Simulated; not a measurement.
# B: what a guessed cell relaxes into, part 3 of 4

Aim: relax a trial structure of B and see where it ends, then test the end with a random kick.

DFT PBE, scalar-relativistic, plane waves, PAW. Earlier steps stand in the parts before.

## Step 7: Random kick, then relaxation

Atoms are moved at random (σ = 0.15 Å a coordinate) and the cell is strained at random (σ = 1.5 % a component).

input.yaml reads:

```yaml
crystal:
  lattice:
    - [2.7726308678, 0.0252730315, 0.0136659059]
    - [0.0252730315, 2.6642383773, -0.01641543]
    - [0.0273318118, -0.0328308599, 5.3746373433]
  atoms:
    - { symbol: B, position: [0.4878714852, 0.003651525, 0.5050085115] }
    - { symbol: B, position: [0.4941746686, -0.0813580221, -0.0373845135] }
    - { symbol: B, position: [0.0534265046, 0.4451264145, 0.0076785518] }
    - { symbol: B, position: [0.032220831, 0.5350667051, 0.4986274723] }
    - { symbol: B, position: [-0.0872921493, 1.096127862, 0.2819847102] }
    - { symbol: B, position: [0.0195986599, 1.0013855155, 0.7440852677] }
basis:
  ecutwfc: 420
kpoints:
  mp_grid: { grid: [8, 8, 4] }
hamiltonian:
  xc: pbe
scf:
  occupations: { method: gaussian, width: 0.2 }
  lower_state_search: "off"
output:
  forces: true
  stress: true
  eigenvalues: true
relax:
  adjacent_minimum: "off"
  f_tol: 0.025
  max_steps: 60
  cell: { stress_tol: 0.25 }
```

Started as:

```console
$ dft run input.yaml --threads 1 --pin off --max-ram 2560MiB --backend cpu --events-out ev --progress --plain --runs-dir out
```

Log:

```text
Warning: RAYON_NUM_THREADS=1 ignored (pool sized by the plan → 1); use --threads N
Engine: dft, aarch64-unknown-linux-gnu
Pseudopotentials: kind: paw
Pseudopotential: B, paw, valence charge 3, recommended cutoff 420 eV (normal), B.paw
Functional definition: PBE
  parameter kappa = 0.804
  parameter beta = 0.06672455060314922
  exchange = pbe_x(kappa = kappa, mu = beta*pi^2/3)
  correlation = pbe_c(beta = beta)
Crystal: 6 atoms, lattice volume = 39.696 Å³
Basis set: ecut = 420 eV, 785 PW (Γ), exchange–correlation on 40×36×72 points (8 copies of the dense FFT grid, shifted against one another)
Bands: 15, of which v1, the nominal top of the filled ones, is band 9 counted from 1 (8 counted from 0)
Symmetry: 1 space group operations
Space group: P1 (ITA 1), of the structure as read, at distance tolerance 3.4e-5 Å
k-points: 132 of 256 (time reversal used)
Non-local potential: B, projectors of the file, l = 0: 2, l = 1: 2, l = 2: 1
PAW form: soft (Blöchl's): semilocal exchange-correlation on the pseudo side does not see the compensation charge
PAW one-centre angular grid: B, 110 points (default); XC on 64 Gauss nodes
Initial density: superposition of atomic densities (neutral atoms: chi_scale 0, normalization atom), corrected by the library's trained network
Initial wavefunctions: pseudopotential atomic-orbital guess
Functional: x = pbe(κ = 0.804, μ = 0.2195149727645171), c = pbe(β = 0.06672455060314922)
SCF iter   1: F=—  HF=-930.098282 eV  |F-HF|=—  |Δ(HF+E_count)|=         —  Δρ=7.32e-3  dr2=2.80e-2  ethr=1.77e-3  ⟨swp⟩=5.5  Hψ=11124  notcnv=0
preconditioner: auto → none  [metal: Δε(μ)=0.015 eV  Ē_g=11.469 eV  σ=0.200 eV  W_gap=0.04  n_scr=8 (ndim 8)  ℏωp=25.0 eV  f_vac=0.000  D(μ)=1.68/eV (n_scr^D=16)  sad-step TF]
SCF iter   2: F=—  HF=-930.096084 eV  |F-HF|=—  |Δ(HF+E_count)|=   2.20e-3  Δρ=4.45e-3  dr2=1.39e-2  ethr=1.56e-4  ⟨swp⟩=1.0  Hψ=3036  notcnv=0
SCF iter   3: F=—  HF=-930.093745 eV  |F-HF|=—  |Δ(HF+E_count)|=   2.34e-3  Δρ=5.75e-4  dr2=4.77e-4  ethr=7.74e-5  ⟨swp⟩=2.6  Hψ=2805  notcnv=0
SCF iter   4: F=—  HF=-930.093675 eV  |F-HF|=—  |Δ(HF+E_count)|=   6.98e-5  Δρ=1.78e-4  dr2=4.12e-5  ethr=2.65e-6  ⟨swp⟩=2.2  Hψ=2532  notcnv=0
SCF iter   5: F=—  HF=-930.093673 eV  |F-HF|=—  |Δ(HF+E_count)|=   2.90e-6  Δρ=5.37e-5  dr2=7.57e-7  ethr=2.29e-7  ⟨swp⟩=2.5  Hψ=2578  notcnv=0
SCF iter   6: F=-930.093673 eV  HF=-930.093673 eV  |F-HF|=5.34e-9  |Δ(HF+E_count)|=   3.76e-7  Δρ=1.00e-5  dr2=2.35e-8  ethr=5.56e-10  ⟨swp⟩=8.0  Hψ=9457  notcnv=0
SCF 1 converged in 6 iterations: F = -930.093673 eV  dr2 = 2.35e-8
relax step   1: F+E_penalty+E_count = -930.09367297 eV  Δ(F+E_penalty+E_count) = +0.000e0 eV  max|allowed force component| = 1.675e0 eV/Å  Δτ_max = 0.0000 Å  P = +8.422 GPa  Ω = 39.696 Å³  (6 SCF iters, dr2 threshold 1.00e-7 eV, accepted)
Crystal: 6 atoms, lattice volume = 40.296 Å³
Basis set: ecut = 420 eV, 795 PW (Γ), exchange–correlation on 40×36×72 points (8 copies of the dense FFT grid, shifted against one another)
Initial density: handed on by an earlier stage of this run
Initial wavefunctions: those handed on with the density
iter 1 solved again at ethr=3.17e-4 eV; its pass at ethr=3.10e-3 eV (dr2=5.70e-2 eV) is discarded
SCF iter   1: F=—  HF=-930.560533 eV  |F-HF|=—  |Δ(HF+E_count)|=         —  Δρ=1.08e-2  dr2=5.64e-2  ethr=3.17e-4  ⟨swp⟩=1.0  Hψ=14070  notcnv=0
preconditioner: auto → none  [metal: Δε(μ)=0.016 eV  Ē_g=11.467 eV  σ=0.200 eV  W_gap=0.05  n_scr=8 (ndim 8)  ℏωp=24.8 eV  f_vac=0.000  D(μ)=1.35/eV (n_scr^D=8)]
SCF iter   2: F=—  HF=-930.547685 eV  |F-HF|=—  |Δ(HF+E_count)|=   1.28e-2  Δρ=4.01e-3  dr2=5.04e-3  ethr=3.14e-4  ⟨swp⟩=1.3  Hψ=2166  notcnv=0
SCF iter   3: F=—  HF=-930.546760 eV  |F-HF|=—  |Δ(HF+E_count)|=   9.25e-4  Δρ=7.66e-4  dr2=1.71e-4  ethr=2.80e-5  ⟨swp⟩=1.5  Hψ=2382  notcnv=0
SCF iter   4: F=—  HF=-930.546777 eV  |F-HF|=—  |Δ(HF+E_count)|=   1.70e-5  Δρ=1.79e-4  dr2=3.06e-5  ethr=9.48e-7  ⟨swp⟩=2.6  Hψ=2840  notcnv=0
SCF iter   5: F=—  HF=-930.546773 eV  |F-HF|=—  |Δ(HF+E_count)|=   3.97e-6  Δρ=5.47e-5  dr2=7.57e-7  ethr=1.70e-7  ⟨swp⟩=2.4  Hψ=2603  notcnv=0
SCF iter   6: F=-930.546773 eV  HF=-930.546773 eV  |F-HF|=6.02e-9  |Δ(HF+E_count)|=   1.99e-7  Δρ=9.25e-6  dr2=1.72e-8  ethr=3.33e-9  ⟨swp⟩=5.2  Hψ=9490  notcnv=0
SCF 2 converged in 6 iterations: F = -930.546773 eV  dr2 = 1.72e-8
relax step   2: F+E_penalty+E_count = -930.54677314 eV  Δ(F+E_penalty+E_count) = -4.531e-1 eV  max|allowed force component| = 1.005e0 eV/Å  Δτ_max = 0.0556 Å  P = +1.777 GPa  Ω = 40.296 Å³  energy of the carried Pulay correction = -1.280e-3 eV  (6 SCF iters, dr2 threshold 6.00e-7 eV, accepted)
Crystal: 6 atoms, lattice volume = 40.121 Å³
Basis set: ecut = 420 eV, 793 PW (Γ), exchange–correlation on 40×36×72 points (8 copies of the dense FFT grid, shifted against one another)
iter 1 solved again at ethr=6.24e-4 eV; its pass at ethr=3.10e-3 eV (dr2=1.12e-1 eV) is discarded
SCF iter   1: F=—  HF=-931.066070 eV  |F-HF|=—  |Δ(HF+E_count)|=         —  Δρ=1.71e-2  dr2=1.13e-1  ethr=6.24e-4  ⟨swp⟩=1.0  Hψ=14792  notcnv=0
preconditioner: auto → none  [metal: Δε(μ)=0.004 eV  Ē_g=11.668 eV  σ=0.200 eV  W_gap=0.01  n_scr=8 (ndim 8)  ℏωp=24.9 eV  f_vac=0.000  D(μ)=1.17/eV (n_scr^D=2)]
SCF iter   2: F=—  HF=-931.034382 eV  |F-HF|=—  |Δ(HF+E_count)|=   3.17e-2  Δρ=6.32e-3  dr2=9.93e-3  ethr=6.24e-4  ⟨swp⟩=2.0  Hψ=2879  notcnv=0
SCF iter   3: F=—  HF=-931.032653 eV  |F-HF|=—  |Δ(HF+E_count)|=   1.73e-3  Δρ=1.28e-3  dr2=2.90e-4  ethr=5.51e-5  ⟨swp⟩=2.0  Hψ=3010  notcnv=0
SCF iter   4: F=—  HF=-931.032707 eV  |F-HF|=—  |Δ(HF+E_count)|=   5.33e-5  Δρ=2.11e-4  dr2=3.09e-5  ethr=1.61e-6  ⟨swp⟩=2.0  Hψ=2837  notcnv=0
SCF iter   5: F=—  HF=-931.032704 eV  |F-HF|=—  |Δ(HF+E_count)|=   2.60e-6  Δρ=7.20e-5  dr2=3.25e-6  ethr=1.72e-7  ⟨swp⟩=2.3  Hψ=2588  notcnv=0
SCF iter   6: F=-931.032704 eV  HF=-931.032704 eV  |F-HF|=2.83e-8  |Δ(HF+E_count)|=   2.38e-7  Δρ=1.75e-5  dr2=1.01e-7  ethr=3.33e-9  ⟨swp⟩=5.5  Hψ=9719  notcnv=0
SCF 3 converged in 6 iterations: F = -931.032704 eV  dr2 = 1.01e-7
relax step   3: F+E_penalty+E_count = -931.03270378 eV  Δ(F+E_penalty+E_count) = -4.859e-1 eV  max|allowed force component| = 1.144e0 eV/Å  Δτ_max = 0.1000 Å  P = +1.667 GPa  Ω = 40.121 Å³  energy of the carried Pulay correction = -9.074e-4 eV  (6 SCF iters, dr2 threshold 6.00e-7 eV, accepted)
[... from here on, the SCF cycles and remarks between the steps are left out ...]
relax step   4: F+E_penalty+E_count = -931.39326523 eV  Δ(F+E_penalty+E_count) = -3.606e-1 eV  max|allowed force component| = 8.663e-1 eV/Å  Δτ_max = 0.1256 Å  P = +1.866 GPa  Ω = 40.328 Å³  energy of the carried Pulay correction = -1.348e-3 eV  (6 SCF iters, dr2 threshold 6.00e-7 eV, accepted)
relax step   5: F+E_penalty+E_count = -931.82457267 eV  Δ(F+E_penalty+E_count) = -4.313e-1 eV  max|allowed force component| = 1.610e0 eV/Å  Δτ_max = 0.1263 Å  P = +0.203 GPa  Ω = 41.169 Å³  energy of the carried Pulay correction = -3.109e-3 eV  (6 SCF iters, dr2 threshold 6.00e-7 eV, accepted)
relax step   6: F+E_penalty+E_count = -932.53782109 eV  Δ(F+E_penalty+E_count) = -7.132e-1 eV  max|allowed force component| = 1.710e0 eV/Å  Δτ_max = 0.1447 Å  P = +0.675 GPa  Ω = 41.525 Å³  energy of the carried Pulay correction = -3.843e-3 eV  (6 SCF iters, dr2 threshold 6.00e-7 eV, accepted)
relax step   7: F+E_penalty+E_count = -933.17720783 eV  Δ(F+E_penalty+E_count) = -6.394e-1 eV  max|allowed force component| = 9.066e-1 eV/Å  Δτ_max = 0.1560 Å  P = -4.489 GPa  Ω = 42.064 Å³  energy of the carried Pulay correction = -4.942e-3 eV  (6 SCF iters, dr2 threshold 6.00e-7 eV, accepted)
relax step   8: F+E_penalty+E_count = -933.51016557 eV  Δ(F+E_penalty+E_count) = -3.330e-1 eV  max|allowed force component| = 5.628e-1 eV/Å  Δτ_max = 0.1909 Å  P = -0.213 GPa  Ω = 41.187 Å³  energy of the carried Pulay correction = -3.145e-3 eV  (6 SCF iters, dr2 threshold 6.00e-7 eV, accepted)
relax step   9: F+E_penalty+E_count = -933.56806440 eV  Δ(F+E_penalty+E_count) = -5.790e-2 eV  max|allowed force component| = 1.826e-1 eV/Å  Δτ_max = 0.0952 Å  P = -0.379 GPa  Ω = 41.132 Å³  energy of the carried Pulay correction = -3.031e-3 eV  (6 SCF iters, dr2 threshold 6.00e-7 eV, accepted)
relax step  10: F+E_penalty+E_count = -933.57472180 eV  Δ(F+E_penalty+E_count) = -6.657e-3 eV  max|allowed force component| = 5.861e-2 eV/Å  Δτ_max = 0.0422 Å  P = -0.346 GPa  Ω = 41.058 Å³  energy of the carried Pulay correction = -2.877e-3 eV  (6 SCF iters, dr2 threshold 6.00e-7 eV, accepted)
relax step  11: F+E_penalty+E_count = -933.57693183 eV  Δ(F+E_penalty+E_count) = -2.210e-3 eV  max|allowed force component| = 2.963e-2 eV/Å  Δτ_max = 0.0152 Å  P = -0.045 GPa  Ω = 41.027 Å³  energy of the carried Pulay correction = -2.813e-3 eV  (6 SCF iters, dr2 threshold 6.00e-7 eV, accepted)
relax step  12: F+E_penalty+E_count = -933.57706799 eV  Δ(F+E_penalty+E_count) = -1.362e-4 eV  max|allowed force component| = 1.101e-2 eV/Å  Δτ_max = 0.0029 Å  P = +0.020 GPa  Ω = 41.010 Å³  energy of the carried Pulay correction = -2.778e-3 eV  (6 SCF iters, dr2 threshold 2.86e-7 eV, accepted)
relax step  13: F+E_penalty+E_count = -933.65803342 eV  Δ(F+E_penalty+E_count) = -8.097e-2 eV  max|allowed force component| = 2.120e-2 eV/Å  Δτ_max = 0.0000 Å  P = +1.421 GPa  Ω = 41.010 Å³  stress off target by 4.00e0 GPa  SCF on the basis re-selected at this cell (its energy is not comparable with the rows above)  (6 SCF iters)
relax step  14: F+E_penalty+E_count = -933.66172483 eV  Δ(F+E_penalty+E_count) = -3.691e-3 eV  max|allowed force component| = 2.076e-2 eV/Å  Δτ_max = 0.0025 Å  P = +0.483 GPa  Ω = 41.176 Å³  energy of the carried Pulay correction = -3.649e-4 eV  (6 SCF iters, dr2 threshold 6.00e-7 eV, accepted)
relax step  15: F+E_penalty+E_count = -933.66184233 eV  Δ(F+E_penalty+E_count) = -1.175e-4 eV  max|allowed force component| = 1.293e-2 eV/Å  Δτ_max = 0.0023 Å  P = +0.128 GPa  Ω = 41.226 Å³  energy of the carried Pulay correction = -4.876e-4 eV  (6 SCF iters, dr2 threshold 6.00e-7 eV, accepted)
relax step  16: F+E_penalty+E_count = -933.66181911 eV  Δ(F+E_penalty+E_count) = +2.322e-5 eV  max|allowed force component| = 4.376e-3 eV/Å  Δτ_max = 0.0011 Å  P = +0.024 GPa  Ω = 41.251 Å³  energy of the carried Pulay correction = -5.504e-4 eV  (6 SCF iters, dr2 threshold 2.17e-7 eV, accepted)
iter 1 solved again at ethr=6.19e-9 eV; its pass at ethr=3.10e-3 eV (dr2=1.11e-6 eV) is discarded
SCF iter   1: F=—  HF=-933.662357 eV  |F-HF|=—  |Δ(HF+E_count)|=         —  Δρ=3.26e-5  dr2=4.07e-8  ethr=6.19e-9  ⟨swp⟩=3.4  Hψ=16894  notcnv=0
preconditioner: auto → none  [metal: Δε(μ)=0.012 eV  Ē_g=12.021 eV  σ=0.200 eV  W_gap=0.03  n_scr=6 (ndim 8)  ℏωp=24.5 eV  f_vac=0.000  D(μ)=0.79/eV (n_scr^D=2)]
SCF iter   2: F=—  HF=-933.662360 eV  |F-HF|=—  |Δ(HF+E_count)|=   2.91e-6  Δρ=1.66e-5  dr2=1.06e-8  ethr=2.26e-10  ⟨swp⟩=2.1  Hψ=3178  notcnv=0
iter 3 did not close the SCF: its close was put off for the readings that it lacked (scf_convergence_deferred on its scf_iter line)
SCF iter   3: F=-933.662360 eV  HF=-933.662360 eV  |F-HF|=1.89e-11  |Δ(HF+E_count)|=   8.48e-8  Δρ=3.83e-7  dr2=4.70e-11  ethr=5.90e-11  ⟨swp⟩=2.0  Hψ=3171  notcnv=0
iter 4 did not close the SCF: its close was put off for the readings that it lacked (scf_convergence_deferred on its scf_iter line)
SCF iter   4: F=-933.662360 eV  HF=-933.662360 eV  |F-HF|=1.14e-12  |Δ(HF+E_count)|=  4.55e-12  Δρ=1.16e-7  dr2=2.01e-12  ethr=1.00e-12  ⟨swp⟩=1.0  Hψ=1980  notcnv=0
iter 5 did not close the SCF: its close was put off for the readings that it lacked (scf_convergence_deferred on its scf_iter line)
SCF iter   5: F=-933.662360 eV  HF=-933.662360 eV  |F-HF|=6.82e-13  |Δ(HF+E_count)|=  1.71e-12  Δρ=1.95e-8  dr2=5.33e-13  ethr=1.00e-12  ⟨swp⟩=1.0  Hψ=1980  notcnv=0
iter 6 did not close the SCF: its close was put off for the readings that it lacked (scf_convergence_deferred on its scf_iter line)
SCF iter   6: F=-933.662360 eV  HF=-933.662360 eV  |F-HF|=2.27e-13  |Δ(HF+E_count)|=  1.14e-13  Δρ=7.53e-9  dr2=6.44e-14  ethr=1.00e-12  ⟨swp⟩=1.0  Hψ=1980  notcnv=0
SCF iter   7: F=-933.662360 eV  HF=-933.662360 eV  |F-HF|=2.27e-13  |Δ(HF+E_count)|=  4.55e-13  Δρ=2.00e-9  dr2=4.53e-16  ethr=1.00e-12  ⟨swp⟩=2.1  Hψ=6185  notcnv=0
SCF 17 converged in 7 iterations: F = -933.662360 eV  dr2 = 4.53e-16
relax step  17: F+E_penalty+E_count = -933.66236045 eV  Δ(F+E_penalty+E_count) = -5.413e-4 eV  max|allowed force component| = 4.539e-3 eV/Å  Δτ_max = 0.0000 Å  P = +0.021 GPa  Ω = 41.251 Å³  stress off target by 4.41e-2 GPa  SCF on the basis re-selected at this cell (its energy is not comparable with the rows above)  (7 SCF iters)
basis re-selected at this cell: Δ(F+E_penalty+E_count) = -5.413e-4 eV, ΔP = -0.003 GPa vs the last step (what re-selecting the basis moved, of the pressure what is left beyond the Pulay correction that the steps carried, after the strain that the cell walked since its last selection, with what the two solves' SCF thresholds leave and, on support functions, any second-order correction that the steps lacked; it is no measure of the basis error at this ecutwfc). This SCF's stress stands 4.41e-2 GPa from its target on what of the cell is left free (relax.cell.stress_tol is 2.50e-1 GPa) and its largest allowed force component is 4.54e-3 eV/Å (relax.f_tol is 2.50e-2 eV/Å): within both
SCF converged after 7 iterations
Free energy (F): -933.662360 eV
Harris-Foulkes:  -933.662360 eV  (|F-HF|=2.27e-13)
Internal energy: -933.646473 eV  (E = F + TS)
E sigma→0 (E₀):  -933.654416 eV
Entropy (-TS):   -0.015888 eV (-2.648 meV/atom)
Fermi energy:    10.245098 eV
--- Per-component energies (eV) ---
  E_band       = 62.089139
  E_kinetic    = 296.325173
  E_local      = -105.584009  (includes V_loc(G=0)·N_el)
  E_nonlocal   = 68.446522
  E_hartree    = 24.411701
  E_xc         = -193.570317
  E_vxc        = -229.946795  (∫ρ·V_xc dr)
  E_paw        = -471.565626  (= ΣΔE_a)
  E_vpaw       = -15.975137  (= ΣTr[D̂ρ^β])
  E_aug_tail   = -0.000017  (compensation charges beyond the density's cutoff)
  E_ewald      = -552.109899
  E_smearing   = -0.015888  (= −TS)
  E_closure    = 0.000000  (closes the sum)
  Σ components = -933.662360   (vs F -933.662360, Δ=0.00e0)
--- Forces (eV/Å), atoms counted from 1 ---
  atom   1  B     -0.00012615     0.00203743    -0.00276072
  atom   2  B      0.00016062    -0.00227659    -0.00375430
  atom   3  B      0.00100467     0.00423147    -0.00088703
  atom   4  B     -0.00114996    -0.00375343    -0.00058542
  atom   5  B      0.00113657     0.00055124     0.00344849
  atom   6  B     -0.00102575    -0.00079012     0.00453896
  max |Σ_I F_I| component: 1.31e-8 eV/Å
--- Stress (GPa, compression-positive) ---
        0.023758      -0.014606      -0.000497
       -0.014605       0.033072       0.004316
       -0.000497       0.004315       0.005174
  P = ⅓ Tr σ = 0.0207 GPa (0.207 kbar)
--- Band table (eV; the first three rows and the last of 132) ---
  k-point 0: bands = ["-5.8639", "-2.5185", "-0.4294", "6.0709", "6.6198", "7.9317", "8.6192", "9.0840", "12.6145", "13.4357", "14.4978", "14.5056", "15.4679", "15.7075", "16.3990"]
  k-point 1: bands = ["-5.6003", "-3.5832", "1.0913", "5.6366", "6.6486", "7.2929", "8.6284", "8.7118", "12.5705", "13.2261", "14.0613", "14.3693", "15.7313", "16.0414", "17.2649"]
  k-point 2: bands = ["-4.8199", "-4.8194", "3.5792", "3.5797", "6.7585", "6.7593", "8.6360", "8.6365", "12.7453", "12.7463", "13.9966", "13.9971", "16.2066", "16.2070", "17.5710"]
  k-point 131: bands = ["-0.2194", "-0.2190", "0.3209", "0.3216", "4.1844", "4.1848", "6.5134", "6.5135", "7.4669", "7.4680", "12.8546", "12.8552", "16.6088", "16.6101", "18.5125"]
--- Relaxed structure (15 steps of the walk, 15 accepted, 2 SCFs on fresh bases) ---
  F+E_penalty+E_count = -933.66236045 eV   max|allowed force component| = 4.539e-3 eV/Å   (the final SCF, on the basis selected at the relaxed cell)
  cell:  # Å, volume = 41.2511 Å³
    - [2.876432840379725, -0.48867056087385724, -0.002434454206053486]
    - [-0.4692321393433377, 2.8401651378709847, 0.002137360748733788]
    - [0.0038481633247472967, -0.0035276695891787377, 5.1951847385113314]
  atoms:
    - { symbol: B, position: [0.4032787922633613, 0.03542011157863842, 0.47871945312890524] }
    - { symbol: B, position: [0.596709108384202, -0.035419440534305034, -0.021244754812806108] }
    - { symbol: B, position: [0.19287425441155956, 0.3365832916889102, -0.018513451410017003] }
    - { symbol: B, position: [-0.1928707198115494, 0.663414646214788, 0.4814922010466618] }
    - { symbol: B, position: [-0.08944725220758176, 1.1673670126039497, 0.2897799867872929] }
    - { symbol: B, position: [0.08945581696000848, 0.8326343784480187, 0.7897665652599635] }
```

It took 2.7 min on 1 thread of Arm Neoverse V1, shared host; peak memory 0.37 GiB.

The steps of the relaxation:

| step | energy from step 1 (eV/cell) | largest force component (eV/Å) | pressure (GPa) | volume (Å³) |
| --- | --- | --- | --- | --- |
| 1 | 0.0000 | 1.6745 | 8.42 | 39.70 |
| 2 | -0.4531 | 1.0052 | 1.78 | 40.30 |
| 3 | -0.9390 | 1.1444 | 1.67 | 40.12 |
| 4 | -1.2996 | 0.8663 | 1.87 | 40.33 |
| 5 | -1.7309 | 1.6098 | 0.20 | 41.17 |
| 6 | -2.4441 | 1.7101 | 0.67 | 41.52 |
| 7 | -3.0835 | 0.9066 | -4.49 | 42.06 |
| 8 | -3.4165 | 0.5628 | -0.21 | 41.19 |
| 9 | -3.4744 | 0.1826 | -0.38 | 41.13 |
| 10 | -3.4810 | 0.0586 | -0.35 | 41.06 |
| 11 | -3.4833 | 0.0296 | -0.05 | 41.03 |
| 12 | -3.4834 | 0.0110 | 0.02 | 41.01 |
| 13 | -3.5644 | 0.0212 | 1.42 | 41.01 |
| 14 | -3.5681 | 0.0208 | 0.48 | 41.18 |
| 15 | -3.5682 | 0.0129 | 0.13 | 41.23 |
| 16 | -3.5681 | 0.0044 | 0.02 | 41.25 |
| 17 | -3.5687 | 0.0045 | 0.02 | 41.25 |

Step 1 is the start. Steps 13, 17 each repeat the geometry before them on a plane-wave basis chosen anew, so the energy can jump there without any move.

|  | before | after | change |
| --- | --- | --- | --- |
| a (Å) | 2.773 | 2.918 | +5.2 % |
| b (Å) | 2.664 | 2.879 | +8.0 % |
| c (Å) | 5.375 | 5.195 | -3.3 % |
| α (°) | 90.70 | 90.00 | -0.8 % |
| β (°) | 89.43 | 90.00 | +0.6 % |
| γ (°) | 88.94 | 109.02 | +22.6 % |
| volume (Å³/atom) | 6.62 | 6.88 | +3.9 % |
| shortest distance (Å) | 1.680 | 1.704 | +1.4 % |
| space group (0.01 Å) | P1 | P2_1 | changed |

Against the unmoved cell on the same mesh the energy changed by -475.8 meV/atom and the volume by +5.2 %. At a tolerance of 0.1 Å, which suits this loose relaxation, its space group is P2_1. The end is relaxed again on a finer mesh, to see whether the gain is real. In a metal a coarse mesh leaves noise of tens of meV/atom between unlike cells.

## Step 8: The kicked end on a coarse mesh

The end of the kicked run is made exact in the group found at a tolerance of 0.05 Å and reduced to its primitive cell.

input.yaml reads:

```yaml
crystal:
  lattice:
    - [2.8786665975, 0.0, 0.0]
    - [0.0, 5.1951873614, 0.0]
    - [-0.9510045491, 0.0, 2.7583076472]
  atoms:
    - { symbol: B, position: [0.4645802239, 0.4787194531, 0.5967151581] }
    - { symbol: B, position: [0.5354197761, 0.9787194531, 0.4032848419] }
    - { symbol: B, position: [0.1634170438, 0.9814865486, 0.8071196959] }
    - { symbol: B, position: [0.8365829562, 0.4814865486, 0.1928803041] }
    - { symbol: B, position: [0.3326333229, 0.2897799868, 0.0894412025] }
    - { symbol: B, position: [0.6673666771, 0.7897799868, 0.9105587975] }
basis:
  ecutwfc: 420
kpoints:
  mp_grid: { grid: [6, 4, 6] }
hamiltonian:
  xc: pbe
scf:
  occupations: { method: gaussian, width: 0.1 }
  lower_state_search: "off"
output:
  forces: true
  stress: true
  eigenvalues: true
```

Started as:

```console
$ dft run input.yaml --threads 1 --pin off --max-ram 2560MiB --backend cpu --events-out ev --progress --plain --runs-dir out
```

Log, cut to the lines that bear on the results:

```text
[...]
SCF converged after 6 iterations
Free energy (F): -933.636354 eV
[...]
E sigma→0 (E₀):  -933.634577 eV
Entropy (-TS):   -0.003553 eV (-0.592 meV/atom)
Fermi energy:    10.137297 eV
[...]
--- Forces (eV/Å), atoms counted from 1 ---
  atom   1  B     -0.01000404    -0.10382342     0.09428781
  atom   2  B      0.01000404    -0.10382342    -0.09428781
  atom   3  B     -0.00883539    -0.03367522     0.01679138
[...]
  atom   6  B      0.04132388     0.13749619     0.07668481
[...]
--- Stress (GPa, compression-positive) ---
        2.053990      -0.000000       1.380242
       -0.000000      -4.157310      -0.000000
        1.380243      -0.000000       1.589062
  P = ⅓ Tr σ = -0.1714 GPa (-1.714 kbar)
--- Band table (eV; the first three rows and the last of 60) ---
  k-point 0: bands = ["-5.8631", "-2.5129", "-0.4365", "6.0736", "6.6239", "7.9316", "8.6189", "9.0835", "12.6199", "13.4343", "14.4901", "14.5138", "15.4683", "15.7088"]
[...]
```

It took 3.6 s on 1 thread of Arm Neoverse V1, shared host; peak memory 0.3 GiB.

The probe gives pressure -0.2 GPa, largest force 0.16 eV/Å, gap on this mesh none (metal). The relaxation goes to the converged mesh at once.

[end of part 3 of 4]
